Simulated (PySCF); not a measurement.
# C3N3Tm (Tm(NC)3-): the cost of one run

Method: PBE0, Tm lcecp-0-SVP with ECP59, N def2-SVP, C def2-SVP; scalar-relativistic core potentials, no spin–orbit coupling; program: PySCF 2.14.0.

1 further run of the same task is left out (for a known fault of the program).

## 1. Where the work starts

7 atoms, charge -1, spin multiplicity 1.

Bond lengths: Tm1–N2 2.446 Å, Tm1–N4 2.446 Å, Tm1–N6 2.446 Å, N2–C3 1.180 Å, N4–C5 1.180 Å, N6–C7 1.180 Å. Angles: N2–Tm1–N4 120.0°, N2–Tm1–N6 120.0°, N4–Tm1–N6 120.0°, Tm1–N2–C3 180.0°, Tm1–N4–C5 180.0°, Tm1–N6–C7 180.0°.

Coordinates:

```xyz
7
C3N3Tm
Tm    0.00000    0.00000    0.00000
N     2.44590    0.00000    0.00000
C     3.62590    0.00000    0.00000
N    -1.22290    2.11820    0.00000
C    -1.81290    3.14010    0.00000
N    -1.22300   -2.11820    0.00000
C    -1.81300   -3.14010    0.00000
```

Formal oxidation states: Tm +2. Each metal's 13 4f electrons lie in its core potential, so multiplicities, spins and levels count the valence alone.

## 2. SCF at the start, singlet

File run.py (the lines that set the calculation):

```python
mol = gto.M(atom='''
Tm     0.00000     0.00000     0.00000
N      2.44590     0.00000     0.00000
C      3.62590     0.00000     0.00000
N     -1.22290     2.11820     0.00000
C     -1.81290     3.14010     0.00000
N     -1.22300    -2.11820     0.00000
C     -1.81300    -3.14010     0.00000''',
    basis={'Tm': 'lcecp-0-SVP', 'N': 'def2-SVP', 'C': 'def2-SVP'},
    ecp={'Tm': 'lcecp-0-SVP'},
    charge=-1, spin=0)
mf = dft.RKS(mol, xc='PBE0')
mf.grids.atom_grid = (50, 194)  # f atoms: unpruned, at least (60, 302)
mf = mf.density_fit()  # fitting sets: Tm AutoAux, N def2-universal-JKFIT, C def2-universal-JKFIT
mf.conv_tol = 1e-08; mf.max_cycle = 55
mf.kernel(dm0)  # dm0: free metal ions and neutral atoms
```

The run is started by

```
$ OMP_NUM_THREADS=2 python run.py
```

Q: Estimate wall time and peak memory on 2 threads of Intel Xeon Platinum 8488C (Sapphire Rapids), shared host.

About 4 s, with a peak of 0.6 GiB.
